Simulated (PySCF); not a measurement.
# CBr₂F₂: NMR shieldings, spin-spin couplings, part 2 of 2

PySCF 2.14.0. Atoms count from 0. Earlier steps stand in the parts before.

## Step 6: Spin-spin couplings: PBE/cc-pVDZ Br:ANO-DK3, spin-free

Job settings and geometry (Å):

```
{"job": {"kind": "hj", "xc": "PBE", "basis": {"default": "cc-pVDZ", "Br": "ANO-DK3"}, "rel": "sf", "atoms": [3], "c_scale": 1.5}, "charge": 0, "multiplicity": 1}
F     -1.329777     0.203331    -0.359855
C     -0.097139    -0.003056     0.065516
F     -0.126288    -0.148667     1.377210
Br     0.593838    -1.621684    -0.740252
Br     0.996859     1.529610    -0.380830
```

Level: PBE/cc-pVDZ Br:ANO-DK3 indirect spin-spin coupling, X2C without spin-orbit coupling, Gaussian nuclei, gas phase.

Output:

```text
spin-free SCF
coarse grid: 30448 points
cycle   1  E = -5406.1225501521  dE =  8.447e-01  |g| = 8.575e-01  |ddm| = 3.753e+00
cycle   2  E = -5405.4914448123  dE =  6.311e-01  |g| = 2.047e+00  |ddm| = 3.837e+00
cycle   3  E = -5406.2641300627  dE = -7.727e-01  |g| = 8.315e-02  |ddm| = 2.841e+00
cycle   4  E = -5406.2635870493  dE =  5.430e-04  |g| = 8.366e-02  |ddm| = 2.502e-01
cycle   5  E = -5406.2654124464  dE = -1.825e-03  |g| = 8.405e-03  |ddm| = 1.472e-01
cycle   6  E = -5406.2654296471  dE = -1.720e-05  |g| = 4.341e-04  |ddm| = 1.411e-02
cycle   7  E = -5406.2654296855  dE = -3.843e-08  |g| = 8.589e-05  |ddm| = 6.110e-04
final grid: 60568 points
cycle   8  E = -5406.2646121983  dE = -4.562e-09  |g| = 1.292e-04  |ddm| = 5.652e-04
cycle   9  E = -5406.2646121819  dE =  1.639e-08  |g| = 2.830e-04  |ddm| = 6.625e-04
cycle  10  E = -5406.2646122026  dE = -2.072e-08  |g| = 9.130e-06  |ddm| = 4.625e-04
cycle  11  E = -5406.2646122026  dE = -9.095e-12  |g| = 6.341e-06  |ddm| = 1.771e-05
converged SCF energy = -5406.2646122026
two-component SCF
cycle   1  E = -5406.2646122042  dE = -5.406e+03  |FDS-SDF| = 6.341e-06
cycle   2  E = -5406.2646122042  dE =  2.728e-11  |FDS-SDF| = 1.212e-05
converged, E = -5406.2646122042

Indirect spin-spin couplings
  i        j     bonds      J/Hz   K/1e19 T2/J   anisotropy/Hz
  3  79Br   0  19F    2      -84.52      -29.73       447.6
  3  79Br   1  13C    1     -495.95     -652.99       262.9
  3  79Br   2  19F    2      -84.46      -29.71       447.9
  3  79Br   4  79Br   2     -233.52     -307.58       690.4
```

Run time: 41 s. Hardware: 1 thread of Arm Neoverse N1, shared host; peak memory 0.74 GiB.

The speed of light is scaled on purpose, to show how the size of relativistic effects follows it; these values describe no real molecule and stay out of the summary.

## Step 7: Spin-spin couplings: PBE/pcJ-1 Br:dyall-v2z (max_cycle 62; squeeze 2.0), non-relativistic

Job settings and geometry (Å):

```
{"job": {"kind": "hj", "xc": "PBE", "basis": {"default": "pcJ-1", "Br": "dyall-v2z"}, "rel": "nr", "atoms": [3], "scf": {"max_cycle": 62}}, "charge": 0, "multiplicity": 1}
F     -1.329777     0.203331    -0.359855
C      1.135499    -0.209443     0.490887
F     -0.126288    -0.148667     1.377210
Br     0.593838    -1.621684    -0.740252
Br     0.996859     1.529610    -0.380830
```

Level: PBE/pcJ-1 Br:dyall-v2z indirect spin-spin coupling, non-relativistic, Gaussian nuclei, gas phase.

Output:

```text
non-relativistic SCF
final grid: 60568 points
cycle   1  E = -5384.3515863069  dE = -4.202e+01  |g| = 3.917e+00  |ddm| = 2.299e+00
cycle   2  E = -5369.5476731578  dE =  1.480e+01  |g| = 5.776e+00  |ddm| = 5.199e+00
cycle   3  E = -5381.7457575999  dE = -1.220e+01  |g| = 3.794e+00  |ddm| = 5.501e+00
cycle   4  E = -5384.2362133160  dE = -2.490e+00  |g| = 1.741e+00  |ddm| = 1.932e+00
cycle   5  E = -5383.6212930527  dE =  6.149e-01  |g| = 1.908e+00  |ddm| = 2.177e+00
cycle   6  E = -5383.2338456174  dE =  3.874e-01  |g| = 2.401e+00  |ddm| = 3.098e+00
cycle   7  E = -5384.4708599702  dE = -1.237e+00  |g| = 1.087e+00  |ddm| = 2.078e+00
cycle   8  E = -5384.7974430542  dE = -3.266e-01  |g| = 5.942e-01  |ddm| = 1.852e+00
cycle   9  E = -5384.2488032988  dE =  5.486e-01  |g| = 1.258e+00  |ddm| = 2.272e+00
cycle  10  E = -5384.6435626241  dE = -3.948e-01  |g| = 8.791e-01  |ddm| = 1.809e+00
[... 42 cycles left out ...]
cycle  53  E = -5384.7253875669  dE =  4.283e-03  |g| = 7.383e-01  |ddm| = 1.416e-01
cycle  54  E = -5384.8147358487  dE = -8.935e-02  |g| = 5.019e-01  |ddm| = 1.274e+00
cycle  55  E = -5383.9456376443  dE =  8.691e-01  |g| = 1.625e+00  |ddm| = 2.333e+00
cycle  56  E = -5384.4513796531  dE = -5.057e-01  |g| = 1.101e+00  |ddm| = 1.811e+00
cycle  57  E = -5384.8265259137  dE = -3.751e-01  |g| = 5.003e-01  |ddm| = 2.044e+00
cycle  58  E = -5384.8263083514  dE =  2.176e-04  |g| = 5.006e-01  |ddm| = 3.492e-01
cycle  59  E = -5384.8161041272  dE =  1.020e-02  |g| = 5.280e-01  |ddm| = 1.191e-01
cycle  60  E = -5384.7717038183  dE =  4.440e-02  |g| = 6.310e-01  |ddm| = 1.765e-01
cycle  61  E = -5384.8185374794  dE = -4.683e-02  |g| = 5.146e-01  |ddm| = 2.238e-01
cycle  62  E = -5384.8868049125  dE = -6.827e-02  |g| = 1.477e-01  |ddm| = 8.337e-01
SCF not converged, last energy = -5384.8868049125
```

Run time: 42 s. Hardware: 1 thread of Arm Neoverse N1, shared host; peak memory 0.68 GiB.

Why it failed: After 62 cycles the gradient is still 1.5e-01, on a distorted geometry. Cure: go back to the standard guess, DIIS and geometry, then add damping if needed. Numbers printed on the way are no properties of the molecule.

## Step 8: Spin-spin couplings: PBE/pcJ-1 Br:dyall-v2z in benzene, spin–orbit

Job settings and geometry (Å):

```
{"job": {"kind": "hj", "xc": "PBE", "basis": {"default": "pcJ-1", "Br": "dyall-v2z"}, "rel": "so", "atoms": [3], "snso": false, "solvent": "benzene"}, "charge": 0, "multiplicity": 1}
F     -1.329777     0.203331    -0.359855
C     -0.097139    -0.003056     0.065516
F     -0.126288    -0.148667     1.377210
Br     0.593838    -1.621684    -0.740252
Br     0.996859     1.529610    -0.380830
```

Level: PBE/pcJ-1 Br:dyall-v2z indirect spin-spin coupling, X2C with spin-orbit coupling, one-electron part alone, Gaussian nuclei, IEF-PCM benzene.

Output:

```text
spin-free SCF
coarse grid: 30448 points
cycle   1  E = -5449.5573739954  dE =  5.523e-01  |g| = 8.751e-01  |ddm| = 2.205e+00
cycle   2  E = -5449.0757940344  dE =  4.816e-01  |g| = 1.866e+00  |ddm| = 1.366e+00
cycle   3  E = -5449.6703959854  dE = -5.946e-01  |g| = 1.383e-01  |ddm| = 1.025e+00
cycle   4  E = -5449.6705528845  dE = -1.569e-04  |g| = 1.244e-01  |ddm| = 1.861e-01
cycle   5  E = -5449.6731708679  dE = -2.618e-03  |g| = 3.027e-02  |ddm| = 1.237e-01
cycle   6  E = -5449.6733588429  dE = -1.880e-04  |g| = 1.787e-03  |ddm| = 2.785e-02
cycle   7  E = -5449.6733594490  dE = -6.061e-07  |g| = 4.980e-04  |ddm| = 2.066e-03
final grid: 60568 points
cycle   8  E = -5449.6738363066  dE = -2.208e-07  |g| = 1.483e-03  |ddm| = 1.221e-03
cycle   9  E = -5449.6738361662  dE =  1.404e-07  |g| = 9.533e-04  |ddm| = 1.397e-03
cycle  10  E = -5449.6738361357  dE =  3.053e-08  |g| = 1.034e-03  |ddm| = 1.628e-03
cycle  11  E = -5449.6738363787  dE = -2.430e-07  |g| = 1.445e-04  |ddm| = 8.376e-04
cycle  12  E = -5449.6738363834  dE = -4.697e-09  |g| = 1.440e-05  |ddm| = 1.382e-04
converged SCF energy = -5449.6738363834
two-component SCF
cycle   1  E = -5449.5229980124  dE = -5.450e+03  |FDS-SDF| = 3.291e+01
cycle   2  E = -5449.8512819398  dE = -3.283e-01  |FDS-SDF| = 1.286e-02
cycle   3  E = -5449.8512798868  dE =  2.053e-06  |FDS-SDF| = 5.435e-03
cycle   4  E = -5449.8512773286  dE =  2.558e-06  |FDS-SDF| = 5.220e-03
cycle   5  E = -5449.8512830341  dE = -5.706e-06  |FDS-SDF| = 1.620e-03
cycle   6  E = -5449.8512833924  dE = -3.583e-07  |FDS-SDF| = 5.372e-05
cycle   7  E = -5449.8512833926  dE = -1.110e-10  |FDS-SDF| = 1.818e-05
converged, E = -5449.8512833926

Indirect spin-spin couplings
  i        j     bonds      J/Hz   K/1e19 T2/J   anisotropy/Hz
  3  79Br   0  19F    2      -72.72      -25.58       400.2
  3  79Br   1  13C    1     -225.93     -297.47       194.9
  3  79Br   2  19F    2      -72.70      -25.57       400.7
  3  79Br   4  79Br   2     -144.72     -190.61       479.4
```

Run time: 58 s. Hardware: 1 thread of Arm Neoverse N1, shared host; peak memory 0.75 GiB.

Key values:

```tsv
quantity	value
energy from spin-orbit coupling	-0.1774 Eh
```

## Step 9: NMR shieldings: PBE0/pcSseg-1 Br:x2c-TZVPall-2c (scale 0.98), spin-free

Job settings and geometry (Å):

```
{"job": {"kind": "hnmr", "xc": "PBE0", "basis": {"default": "pcSseg-1", "Br": "x2c-TZVPall-2c"}, "rel": "sf"}, "charge": 0, "multiplicity": 1}
F     -1.303181     0.199264    -0.352658
C     -0.095196    -0.002995     0.064206
F     -0.123762    -0.145694     1.349666
Br     0.581961    -1.589250    -0.725447
Br     0.976922     1.499018    -0.373213
```

With the program's defaults for keys left out, this is: PBE0/pcSseg-1 Br:x2c-TZVPall-2c GIAO NMR shielding, spin-free X2C, Gaussian nuclei, gas phase.

Output:

```text
spin-free SCF
coarse grid: 30448 points
cycle   1  E = -5449.5242338774  dE =  9.563e-01  |g| = 8.278e-01  |ddm| = 2.122e+00
cycle   2  E = -5449.2914945224  dE =  2.327e-01  |g| = 1.418e+00  |ddm| = 1.113e+00
cycle   3  E = -5449.6525888261  dE = -3.611e-01  |g| = 9.340e-02  |ddm| = 7.425e-01
cycle   4  E = -5449.6532347710  dE = -6.459e-04  |g| = 4.753e-02  |ddm| = 7.324e-02
cycle   5  E = -5449.6536637525  dE = -4.290e-04  |g| = 1.242e-02  |ddm| = 3.875e-02
cycle   6  E = -5449.6536899460  dE = -2.619e-05  |g| = 9.978e-04  |ddm| = 8.615e-03
cycle   7  E = -5449.6536901436  dE = -1.976e-07  |g| = 2.703e-04  |ddm| = 9.171e-04
final grid: 60568 points
cycle   8  E = -5449.6537008246  dE = -1.453e-08  |g| = 2.404e-04  |ddm| = 5.509e-04
cycle   9  E = -5449.6537008218  dE =  2.819e-09  |g| = 2.666e-04  |ddm| = 3.662e-04
cycle  10  E = -5449.6537008389  dE = -1.711e-08  |g| = 6.072e-05  |ddm| = 2.078e-04
cycle  11  E = -5449.6537008397  dE = -8.313e-10  |g| = 2.813e-06  |ddm| = 3.915e-05
converged SCF energy = -5449.6537008397
check of the scalar solution
cycle   1  E = -5449.6537008397  dE = -5.450e+03  |FDS-SDF| = 2.813e-06
cycle   2  E = -5449.6537008397  dE =  3.456e-11  |FDS-SDF| = 3.003e-06
converged, E = -5449.6537008397

Field gradients (au) and densities at the nuclei (bohr^-3)
atom        Vxx        Vyy        Vzz        centre      nuclear mean
  0 F     -1.4535    -1.4697     2.9232        407.275        407.274
  1 C     -0.0364    -0.0965     0.1329        114.311        114.311
  2 F     -1.4536    -1.4693     2.9229        407.275        407.274
  3 Br    -4.1657    -4.2304     8.3961      39148.414      39120.221
  4 Br    -4.1650    -4.2291     8.3941      39148.412      39120.220
without picture change
  3 Br                           8.6780                     59814.089
  4 Br                           8.6759                     59814.087

Core orbital energies (eV)
atom   shell        mean    spread
  3 Br 1s       -13366.348   0.000
  3 Br 2s        -1755.661   0.000
  3 Br 3s         -247.920   0.000
  3 Br 4s          -23.135   0.000
  3 Br 2p        -1547.436   0.104
  3 Br 3p         -181.555   0.332
  3 Br 3d          -71.631   0.376
  4 Br 1s       -13366.348   0.000
  4 Br 2s        -1755.661   0.000
  4 Br 3s         -247.920   0.000
  4 Br 4s          -23.136   0.000
  4 Br 2p        -1547.436   0.104
  4 Br 3p         -181.555   0.332
  4 Br 3d          -71.631   0.377

Shielding tensors (ppm)
atom      isotropic    diamagn.    paramagn.     s11        s22        s33       span
  0 F       183.81      470.00     -286.19     152.90     161.76     236.78      83.87
  1 C        42.57      227.28     -184.71      34.96      38.89      53.87      18.90
  2 F       183.75      470.01     -286.26     152.89     161.77     236.60      83.71
  3 Br     1515.75     3136.70    -1620.96     723.20     889.75    2934.29    2211.09
  4 Br     1516.35     3136.72    -1620.37     724.21     890.74    2934.10    2209.88
```

It took 56 s on 1 thread of Arm Neoverse N1, shared host; peak memory 0.9 GiB.

All coordinates were scaled by 0.98, so these values belong to a distorted geometry and are kept out of the summary.

## Step 10: Results

This closing draws on all 2 parts.

| quantity | value |
| --- | --- |
| point group | C2v |
| rotational constants (main isotopes) | 3.24, 1.13, 0.98 GHz |
| energy from spin-orbit coupling (step 8, PBE/pcJ-1 Br:dyall-v2z in benzene, spin–orbit (one-electron part alone)) | -0.1774 Eh |
| largest reduced coupling (step 8, PBE/pcJ-1 Br:dyall-v2z in benzene, spin–orbit (one-electron part alone)) | Br3–C1: J = -225.9 Hz, K = -297·10¹⁹ T²/J |
| runs | 2 failed, 3 ended on unsound input |

**Reading.** Over 5 steps the energy fell by 0.026 eV; of the close pairs, C1–Br3 changed most, 1.983 to 1.936 Å.
